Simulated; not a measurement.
# AlClFH5O2Si: two geometries relaxed

Aim: relax the geometries before and after the reaction (ligand exchange), and see whether they are two minima and how far apart in energy. Meant to form: Al1–O9, H11–F2; to break: Al1–F2, H11–O9. The start is a guess near the saddle point, from which both ends are pulled out.

Program: an electronic-structure code. Level of theory: RKS B3LYP/def2-SVP. These are calculated values, not measurements.

### Step 1. The system as given

Bond lengths: Al1–F2 2.040 Å, Al1–O3 1.780 Å, O3–Si4 1.680 Å, Si4–H5 1.460 Å, Si4–H6 1.460 Å, Si4–H7 1.460 Å, Al1–Cl8 2.230 Å, Al1–O9 2.080 Å, O9–H10 1.010 Å. Angles: F2–Al1–O3 120.0°, F2–Al1–Cl8 120.0°, F2–Al1–O9 71.6°, O3–Al1–Cl8 120.0°, O3–Al1–O9 105.4°, Cl8–Al1–O9 92.8°, Al1–O3–Si4 125.0°, O3–Si4–H5 109.5°, O3–Si4–H6 109.5°, O3–Si4–H7 109.5°, H5–Si4–H6 109.4°, H5–Si4–H7 109.4°, H6–Si4–H7 109.4°, Al1–O9–H10 109.5°.

Coordinates:

```xyz
11

Al    0.0000    0.0000    0.0000
F     0.0000    0.0000    2.0400
O     1.5415    0.0000   -0.8900
Si    2.3874   -1.3760   -1.3520
H     1.4599   -2.3514   -1.9176
H     3.3882   -1.0195   -2.3535
H     3.0504   -1.9546   -0.1870
Cl   -1.9312    0.0000   -1.1150
O    -0.2602    1.9567    0.6559
H    -1.1988    2.2620    0.4419
H    -0.1574    1.1840    1.7520
```

### Step 2. A restrained relaxation towards end A

Springs on the bonds that form and break draw the guess towards this end; the thresholds are loose.

Input file input.yaml:

```yaml
crystal:
  periodic: [false, false, false]
  atoms:
    - { symbol: Al, position_ang: [0.0, 0.0, 0.0] }
    - { symbol: F, position_ang: [0.0, 0.0, 2.04] }
    - { symbol: O, position_ang: [1.5415, 0.0, -0.89] }
    - { symbol: Si, position_ang: [2.3874, -1.376, -1.352] }
    - { symbol: H, position_ang: [1.4599, -2.3514, -1.9176] }
    - { symbol: H, position_ang: [3.3882, -1.0195, -2.3535] }
    - { symbol: H, position_ang: [3.0504, -1.9546, -0.187] }
    - { symbol: Cl, position_ang: [-1.9312, 0.0, -1.115] }
    - { symbol: O, position_ang: [-0.2602, 1.9567, 0.6559] }
    - { symbol: H, position_ang: [-1.1988, 2.262, 0.4419] }
    - { symbol: H, position_ang: [-0.1574, 1.184, 1.752] }
basis:
  gaussian: { orbitals: def2-SVP }
hamiltonian:
  xc: b3lyp
relax:
  f_tol: 0.15
  max_steps: 25
  restrain:
    - { distance: [0, 8], at: 2.98, k: 30.0 }
    - { distance: [10, 1], at: 2.12, k: 30.0 }
    - { distance: [0, 1], at: 1.69, k: 30.0 }
    - { distance: [10, 8], at: 1.01, k: 30.0 }
output:
  orbitals: {}
```

Command:

```bash
$ dft run input.yaml --threads 4 --pin off --max-ram 5120MiB --backend cpu --events-out ev --progress --plain --runs-dir out
```

The program printed, cut to the lines that bear on the results:

```text
Warning: RAYON_NUM_THREADS=4 ignored (pool sized by the plan → 4); use --threads N
[...]
Functional definition: B3LYP
[...]
1201 factors; integrals over basis functions are off by at most 3.9e-4 eV
[...]
mean field -33882.58169826 eV, -1245.1619109724 hartree, gradient 2.7e-5 eV, S^2 0.000000; 0 other end points of the search recorded, 0 dependent functions left out
[...]
reference -33882.58199629 eV, -1245.1619219245 hartree; 37, 37 occupied and 84, 84 virtual orbitals, 1201 factors
[...]
relax step   8: F+E_penalty+E_count = -33883.89705130 eV  Δ(F+E_penalty+E_count) = -5.698e-2 eV  max|allowed force component| = 1.202e0 eV/Å  E_restraint = 0.01531855 eV  max|allowed force component, restraints' pulls added| = 4.329e-1 eV/Å  Δτ_max = 0.2000 Å  (29 SCF iters, accepted)
  distance Al 0 - O 8 = 2.9582 Å
  distance H 10 - F 1 = 2.1216 Å
  distance Al 0 - F 1 = 1.6819 Å
  distance H 10 - O 8 = 0.9881 Å
[...]
1201 factors; integrals over basis functions are off by at most 8.3e-4 eV
mean field -33883.97369757 eV, -1245.2130660035 hartree, gradient 1.5e-5 eV, S^2 0.000000; 0 other end points of the search recorded, 0 dependent functions left out
[...]
reference -33883.97400808 eV, -1245.2130774143 hartree; 37, 37 occupied and 84, 84 virtual orbitals, 1201 factors
```

### Step 3. More of the same log: pulled along the bonds that form and break, towards end A

Output, continued:

```text
relax step   9: F+E_penalty+E_count = -33883.97369757 eV  Δ(F+E_penalty+E_count) = -7.665e-2 eV  max|allowed force component| = 9.847e-1 eV/Å  E_restraint = 0.01546834 eV  max|allowed force component, restraints' pulls added| = 2.378e-1 eV/Å  Δτ_max = 0.1995 Å  (29 SCF iters, accepted)
  distance Al 0 - O 8 = 2.9593 Å
  distance H 10 - F 1 = 2.1264 Å
  distance Al 0 - F 1 = 1.6840 Å
  distance H 10 - O 8 = 0.9871 Å
these checks for a lower state are left out or cut short: starts, cluster_reference, orbital_swaps, neighbouring_geometries, increment
1201 factors; integrals over basis functions are off by at most 8.5e-4 eV
mean field -33884.00487795 eV, -1245.2142118611 hartree, gradient 2.5e-5 eV, S^2 0.000000; 0 other end points of the search recorded, 0 dependent functions left out
the calculation of the forces begins
reference -33884.00518930 eV, -1245.2142233031 hartree; 37, 37 occupied and 84, 84 virtual orbitals, 1201 factors
relax step  10: F+E_penalty+E_count = -33884.00487795 eV  Δ(F+E_penalty+E_count) = -3.118e-2 eV  max|allowed force component| = 9.448e-1 eV/Å  E_restraint = 0.01406146 eV  max|allowed force component, restraints' pulls added| = 3.100e-1 eV/Å  Δτ_max = 0.2000 Å  (27 SCF iters, accepted)
  distance Al 0 - O 8 = 2.9611 Å
  distance H 10 - F 1 = 2.1193 Å
  distance Al 0 - F 1 = 1.6810 Å
  distance H 10 - O 8 = 0.9877 Å
these checks for a lower state are left out or cut short: starts, cluster_reference, orbital_swaps, neighbouring_geometries, increment
1201 factors; integrals over basis functions are off by at most 8.6e-4 eV
mean field -33883.99484382 eV, -1245.2138431137 hartree, gradient 9.8e-6 eV, S^2 0.000000; 0 other end points of the search recorded, 0 dependent functions left out
the calculation of the forces begins
reference -33883.99515687 eV, -1245.2138546180 hartree; 37, 37 occupied and 84, 84 virtual orbitals, 1201 factors
relax step  11: F+E_penalty+E_count = -33883.99484382 eV  Δ(F+E_penalty+E_count) = +1.003e-2 eV  max|allowed force component| = 1.121e0 eV/Å  E_restraint = 0.00599966 eV  max|allowed force component, restraints' pulls added| = 6.578e-1 eV/Å  Δτ_max = 0.1574 Å  (29 SCF iters, rejected (line search))
  distance Al 0 - O 8 = 2.9731 Å
  distance H 10 - F 1 = 2.1289 Å
  distance Al 0 - F 1 = 1.6829 Å
  distance H 10 - O 8 = 0.9951 Å
these checks for a lower state are left out or cut short: starts, cluster_reference, orbital_swaps, neighbouring_geometries, increment
1201 factors; integrals over basis functions are off by at most 8.5e-4 eV
mean field evaluation 96: about -33884.0177 eV, gradient 6.9e-6 eV
mean field -33884.01767219 eV, -1245.2146820411 hartree, gradient 6.9e-6 eV, S^2 0.000000; 0 other end points of the search recorded, 0 dependent functions left out
the calculation of the forces begins
reference -33884.01798337 eV, -1245.2146934765 hartree; 37, 37 occupied and 84, 84 virtual orbitals, 1201 factors
relax step  12: F+E_penalty+E_count = -33884.01767219 eV  Δ(F+E_penalty+E_count) = -1.279e-2 eV  max|allowed force component| = 9.609e-1 eV/Å  E_restraint = 0.01408913 eV  max|allowed force component, restraints' pulls added| = 1.281e-1 eV/Å  Δτ_max = 0.0787 Å  (29 SCF iters, accepted)
  distance Al 0 - O 8 = 2.9606 Å
  distance H 10 - F 1 = 2.1207 Å
  distance Al 0 - F 1 = 1.6816 Å
  distance H 10 - O 8 = 0.9878 Å
these checks for a lower state are left out or cut short: starts, cluster_reference, orbital_swaps, neighbouring_geometries, increment
1201 factors; integrals over basis functions are off by at most 8.4e-4 eV
mean field -33884.02564563 eV, -1245.2149750594 hartree, gradient 9.6e-6 eV, S^2 0.000000; 0 other end points of the search recorded, 0 dependent functions left out
the calculation of the forces begins
reference -33884.02595733 eV, -1245.2149865141 hartree; 37, 37 occupied and 84, 84 virtual orbitals, 1201 factors
relax step  13: F+E_penalty+E_count = -33884.02564563 eV  Δ(F+E_penalty+E_count) = -7.973e-3 eV  max|allowed force component| = 9.867e-1 eV/Å  E_restraint = 0.01426281 eV  max|allowed force component, restraints' pulls added| = 9.413e-2 eV/Å  Δτ_max = 0.0970 Å  (29 SCF iters, accepted)
  distance Al 0 - O 8 = 2.9612 Å
  distance H 10 - F 1 = 2.1229 Å
  distance Al 0 - F 1 = 1.6819 Å
  distance H 10 - O 8 = 0.9871 Å
these checks for a lower state are left out or cut short: starts, cluster_reference, orbital_swaps, neighbouring_geometries, increment
1201 factors; integrals over basis functions are off by at most 8.7e-4 eV
mean field -33884.01777467 eV, -1245.2146858071 hartree, gradient 8.0e-6 eV, S^2 0.000000; 0 other end points of the search recorded, 0 dependent functions left out
the calculation of the forces begins
reference -33884.01808687 eV, -1245.2146972801 hartree; 37, 37 occupied and 84, 84 virtual orbitals, 1201 factors
relax step  14: F+E_penalty+E_count = -33884.01777467 eV  Δ(F+E_penalty+E_count) = +7.871e-3 eV  max|allowed force component| = 9.391e-1 eV/Å  E_restraint = 0.00951799 eV  max|allowed force component, restraints' pulls added| = 3.517e-1 eV/Å  Δτ_max = 0.1462 Å  (28 SCF iters, rejected (line search))
  distance Al 0 - O 8 = 2.9642 Å
  distance H 10 - F 1 = 2.1227 Å
  distance Al 0 - F 1 = 1.6831 Å
  distance H 10 - O 8 = 0.9918 Å
these checks for a lower state are left out or cut short: starts, cluster_reference, orbital_swaps, neighbouring_geometries, increment
1201 factors; integrals over basis functions are off by at most 8.3e-4 eV
mean field -33884.02912907 eV, -1245.2151030734 hartree, gradient 6.1e-6 eV, S^2 0.000000; 0 other end points of the search recorded, 0 dependent functions left out
the calculation of the forces begins
reference -33884.02944065 eV, -1245.2151145237 hartree; 37, 37 occupied and 84, 84 virtual orbitals, 1201 factors
relax step  15: F+E_penalty+E_count = -33884.02912907 eV  Δ(F+E_penalty+E_count) = -3.483e-3 eV  max|allowed force component| = 1.019e0 eV/Å  E_restraint = 0.01448045 eV  max|allowed force component, restraints' pulls added| = 7.388e-2 eV/Å  Δτ_max = 0.0718 Å  (29 SCF iters, accepted)
  distance Al 0 - O 8 = 2.9600 Å
  distance H 10 - F 1 = 2.1211 Å
  distance Al 0 - F 1 = 1.6815 Å
  distance H 10 - O 8 = 0.9878 Å
1201 factors; integrals over basis functions are off by at most 8.3e-4 eV
mean field evaluation 128: about -33884.0291 eV, gradient 4.2e-2 eV
mean field -33884.02912907 eV, -1245.2151030734 hartree, gradient 6.1e-6 eV, S^2 0.000000; 1 other end points of the search recorded, 0 dependent functions left out
the calculation of the forces begins
reference -33884.02944065 eV, -1245.2151145237 hartree; 37, 37 occupied and 84, 84 virtual orbitals, 1201 factors
Total energy: -33884.02944065 eV, -1245.2151145237 hartree
Atom 0 at    -0.297851    -0.358072    -0.021400 Å, force     0.024287     0.510287     0.427867 eV/Å
Atom 1 at    -0.422195    -0.258434     1.652569 Å, force     0.014302    -0.018289    -0.256177 eV/Å
Atom 2 at     1.134617    -0.874591    -0.721040 Å, force     0.017828    -0.029426    -0.008796 eV/Å
Atom 3 at     2.505978    -1.538188    -1.375928 Å, force    -0.071258     0.073882    -0.006644 eV/Å
Atom 4 at     2.143320    -2.748026    -2.173374 Å, force     0.030250     0.027979     0.017598 eV/Å
Atom 5 at     3.164757    -0.537674    -2.266502 Å, force     0.003292    -0.047833     0.027702 eV/Å
Atom 6 at     3.447112    -1.934516    -0.288859 Å, force     0.006207     0.002205    -0.021894 eV/Å
Atom 7 at    -2.074105    -0.161477    -1.103858 Å, force     0.000895     0.022990     0.001532 eV/Å
Atom 8 at    -0.104474     2.443850     0.913121 Å, force    -0.145037    -1.019010     0.338318 eV/Å
Atom 9 at    -0.987391     2.814774     0.764798 Å, force     0.024785    -0.002961     0.007924 eV/Å
Atom 10 at    -0.229968     1.853554     1.695172 Å, force     0.094449     0.480177    -0.527430 eV/Å
Dipole moment:    -0.082964     0.075822     0.056341 e Å
```

It took 60 s on 4 threads of Intel Xeon Platinum 8259CL at 2.50GHz (Skylake/Cascade Lake), shared host; peak memory 0.33 GiB.

The steps of the relaxation:

```
step  energy from step 1 (eV)  largest force component (eV/Å)
   1                   0.0000                          3.6442
   2                  -0.1394                          3.3175
   3                  -0.6209                          2.6928
   4                  -0.8904                          2.1637
   5                  -1.1247                          1.2833
   6                  -1.1813                          1.6041
   7                  -1.2584                          1.2395
   8                  -1.3154                          1.2018
   9                  -1.3920                          0.9847
  10                  -1.4232                          0.9448
 11x                  -1.4131                          1.1208
  12                  -1.4360                          0.9609
  13                  -1.4439                          0.9867
 14x                  -1.4361                          0.9391
  15                  -1.4474                          1.0190
```

Step 1 is the start. 2 steps were tried and not accepted (marked x). Energies and forces in the table leave out the springs, which the log lists apart; the run stops on the force with the springs' pull added.

After: Bond lengths: Al1–F2 1.682 Å, Al1–O3 1.676 Å, O3–Si4 1.658 Å, Si4–H5 1.494 Å, Si4–H6 1.493 Å, Si4–H7 1.491 Å, Al1–Cl8 2.089 Å, O9–H10 0.969 Å, O9–H11 0.988 Å. Angles: F2–Al1–O3 119.8°, F2–Al1–Cl8 116.6°, O3–Al1–Cl8 122.6°, Al1–O3–Si4 174.3°, O3–Si4–H5 109.5°, O3–Si4–H6 109.4°, O3–Si4–H7 109.9°, H5–Si4–H6 109.4°, H5–Si4–H7 109.1°, H6–Si4–H7 109.5°, H10–O9–H11 103.5°.

Pairs that crossed the distance rule for bonds on the way: came closer O9–H11; moved apart Al1–O9.

(Part 1 of 3 ends here.)
